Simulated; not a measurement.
A first try at a single point in a Gaussian basis of CH10GeOSi2, SMILES [SiH3]O[SiH2][CH2][GeH3], using the program, Python API.

Script `ch10geosi2_energy.py`:
```python
"""Electronic structure of the CH10GeOSi2 molecule."""

import warnings

import dft as az
from ase import Atoms
import numpy as np
import pandas as pd

warnings.simplefilter("ignore", az.DeckWarning)

atoms = Atoms(["Si", "O", "Si", "C", "Ge", "H", "H", "H", "H", "H", "H", "H", "H", "H", "H"], positions=[
    [2.73, -0.4104, -0.2257],
    [1.2582, 0.469, -0.36],
    [0.2055, -0.1906, 0.8302],
    [-1.4545, 0.6552, 0.7189],
    [-2.2349, 0.3276, -1.0319],
    [3.3059, -0.2422, 1.1185],
    [2.4996, -1.8375, -0.5032],
    [3.6892, 0.1074, -1.2122],
    [0.7599, 0.0341, 2.1748],
    [0.0148, -1.633, 0.6049],
    [-1.3243, 1.7466, 0.8679],
    [-2.1271, 0.252, 1.5034],
    [-2.4108, -1.1984, -1.2391],
    [-1.2962, 0.8935, -2.1279],
    [-3.6153, 1.0267, -1.1186],
])
system = az.Crystal.molecule_from_ase(atoms)

calculation = system
calculation = calculation.basis(gaussian="cc-pVDZ")
calculation = calculation.functional("b3lyp", dispersion="d4")
calculation = calculation.forces()
print(calculation.to_yaml())
done = calculation.run()
data = done.report

print("reference energy %16.6f eV" % data["reference_energy_ev"])
print("total energy     %16.6f eV" % data["free_energy_ev"])
print("occupied orbitals outside the frozen core (up, down):", data["n_occupied"], " frozen:", data["n_frozen"], " virtual:", data["n_virtual"])

state = data["mean_field"]["state"]
print(f"mean field: {state['energy']['hartree']:.7f} Ha, <S^2> = {abs(state['spin_squared']):.4f}, stability: {state.get('stability', {}).get('kind')}")

symbols = [site.symbol for site in system.cartesian_sites]
forces = np.array(data["forces_ev_ang"])
print("largest force", round(float(np.linalg.norm(forces, axis=1).max()), 4), "eV/A, rms", round(float(np.sqrt((forces ** 2).mean())), 4))

charges = data["charge_distribution"]
table = pd.DataFrame({"atom": symbols, "mulliken": charges["mulliken_charges_e"], "lowdin": charges["lowdin_charges_e"]})
print(table.round(3).to_string())
print("dipole (e A):", np.round(charges["dipole_moment_e_ang"], 4) + 0.0)
```

`python ch10geosi2_energy.py` gives:
```text
Traceback (most recent call last):
  File "ch10geosi2_energy.py", line 32, in <module>
    calculation = calculation.basis(gaussian="cc-pVDZ")
                  ^^^^^^^^^^^^^^^^^
AttributeError: 'Crystal' object has no attribute 'basis'
```

What is wrong, and how is it mended?

The fault: settings are called on the crystal, without .calculation(). The correction:

```diff
--- before
+++ after
@@ -30,3 +30,3 @@
 
-calculation = system
+calculation = system.calculation()
 calculation = calculation.basis(gaussian="cc-pVDZ")
```

The mended script runs so:

`python ch10geosi2_energy.py` gives:
```text
crystal:
  periodic: [false, false, false]
  atoms:
    - { symbol: Si, position_ang: [2.73, -0.4104, -0.2257] }
    - { symbol: O, position_ang: [1.2582, 0.469, -0.36] }
    - { symbol: Si, position_ang: [0.2055, -0.1906, 0.8302] }
    - { symbol: C, position_ang: [-1.4545, 0.6552, 0.7189] }
    - { symbol: Ge, position_ang: [-2.2349, 0.3276, -1.0319] }
    - { symbol: H, position_ang: [3.3059, -0.2422, 1.1185] }
    - { symbol: H, position_ang: [2.4996, -1.8375, -0.5032] }
    - { symbol: H, position_ang: [3.6892, 0.1074, -1.2122] }
    - { symbol: H, position_ang: [0.7599, 0.0341, 2.1748] }
    - { symbol: H, position_ang: [0.0148, -1.633, 0.6049] }
    - { symbol: H, position_ang: [-1.3243, 1.7466, 0.8679] }
    - { symbol: H, position_ang: [-2.1271, 0.252, 1.5034] }
    - { symbol: H, position_ang: [-2.4108, -1.1984, -1.2391] }
    - { symbol: H, position_ang: [-1.2962, 0.8935, -2.1279] }
    - { symbol: H, position_ang: [-3.6153, 1.0267, -1.1186] }
basis:
  gaussian:
    orbitals: cc-pVDZ
hamiltonian:
  xc: b3lyp
  dispersion: d4
output:
  forces: true

reference energy    -75523.372084 eV
total energy        -75523.979325 eV
occupied orbitals outside the frozen core (up, down): [42, 42]  frozen: 0  virtual: [99, 99]
mean field: -2775.4327325 Ha, <S^2> = 0.0000, stability: minimum
largest force 1.2952 eV/A, rms 0.3675
   atom  mulliken  lowdin
0    Si     0.480   0.174
1     O    -0.512   0.039
2    Si     0.505   0.096
3     C    -0.245  -0.157
4    Ge     0.252   0.232
5     H    -0.081  -0.060
6     H    -0.080  -0.060
7     H    -0.070  -0.066
8     H    -0.085  -0.059
9     H    -0.091  -0.052
10    H     0.057   0.040
11    H     0.051   0.041
12    H    -0.066  -0.056
13    H    -0.048  -0.049
14    H    -0.067  -0.063
dipole (e A): [-0.0143 -0.0621  0.2176]
```

Caveats:
- Total energies depend on the basis set; only differences at equal settings carry meaning.
- The geometry is a force-field or estimated start, not a minimum of this method, and the basis set is short of its limit.
- The Löwdin charges here are taken after orthogonalising the functions within each atom; they differ from plain Löwdin charges, and their signs can be unphysical.
- Total less reference energy is the dispersion correction.
- b3lyp holds the VWN-RPA fit, as in Gaussian; the form of ORCA and Turbomole is b3lyp5.
- It ran for 10 s on 1 thread of Arm Neoverse V2 (shared host), peak memory 0.49 GiB.
